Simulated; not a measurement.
C3H6B2, SMILES BC(B)C#C: vertical energies of changing the electron count, run with the DFT code, driven from Python.

`ip_c3h6b2.py`:
```python
# -*- coding: utf-8 -*-
'''Removing and adding an electron on C3H6B2 at fixed geometry.'''

import dft as az


def total_energy(molecule, charge=0, unpaired=0):
    calc = (
        molecule.calculation()
        .basis(gaussian='def2-SVPD')  # the orbital basis, by name
        .functional('b3lyp')
    )
    if charge:
        calc = calc.charge(charge)
    if unpaired:
        calc = calc.spin('collinear', total=unpaired)
    return calc.run(threads=1).report['free_energy_ev']

GEOMETRY = '''
B    -1.48850   -0.22430    0.52500
C    -0.24860    0.03640   -0.43970
B     0.23910    1.54930   -0.33090
C     0.84600   -0.87330   -0.08630
C     1.74640   -1.62280    0.20150
H    -1.90880    0.62440    1.23400
H    -2.00540   -1.28690    0.53950
H    -0.56010   -0.16300   -1.48580
H     1.34100    1.81270    0.00860
H    -0.49740    2.42740   -0.61970
H     2.53630   -2.28020    0.45410
'''

c3h6b2 = az.Crystal.molecule()
for line in GEOMETRY.strip().splitlines():
    symbol, *xyz = line.split()
    c3h6b2 = c3h6b2.atom(symbol, [float(v) for v in xyz])

# total-energy differences at one geometry
parent = total_energy(c3h6b2, 0, 0)
cation = total_energy(c3h6b2, 1, 1)
print(f'E(N)   = {parent:.5f} eV')
print(f'E(N-1) = {cation:.5f} eV  (1 unpaired)')
print(f'vertical ionisation energy {cation - parent:.3f} eV')
anion = total_energy(c3h6b2, -1, 1)
print(f'E(N+1) = {anion:.5f} eV  (1 unpaired)')
print(f'vertical electron affinity {parent - anion:.3f} eV' + ('' if anion < parent else ' (unbound in this basis)'))
print(f'fundamental gap IP - EA = {cation + anion - 2 * parent:.3f} eV')
```

What does it cost to change the electron count at this fixed geometry?

At this unrelaxed geometry removing an electron costs 9.71 eV and adding one releases 0.18 eV.

The output:

```console
$ python ip_c3h6b2.py
E(N)   = -4555.04058 eV
E(N-1) = -4545.32673 eV  (1 unpaired)
vertical ionisation energy 9.714 eV
E(N+1) = -4555.21838 eV  (1 unpaired)
vertical electron affinity 0.178 eV
fundamental gap IP - EA = 9.536 eV
```

Notes:
- Total energies depend on the basis set; only differences at equal settings carry meaning.
- The geometry is a force-field or estimated start, not a minimum of this method, and the basis set is short of its limit. All parts are taken at fixed geometry, without zero-point energy. At an unrelaxed start these energies can be a whole eV from those at the minimum, and a small affinity can change sign.
- b3lyp holds the VWN-RPA fit, as in Gaussian; the form of ORCA and Turbomole is b3lyp5.
- Wall time of the script: 57 s on 1 thread of Arm Neoverse V2, with other jobs on the host, peak memory 0.55 GiB.
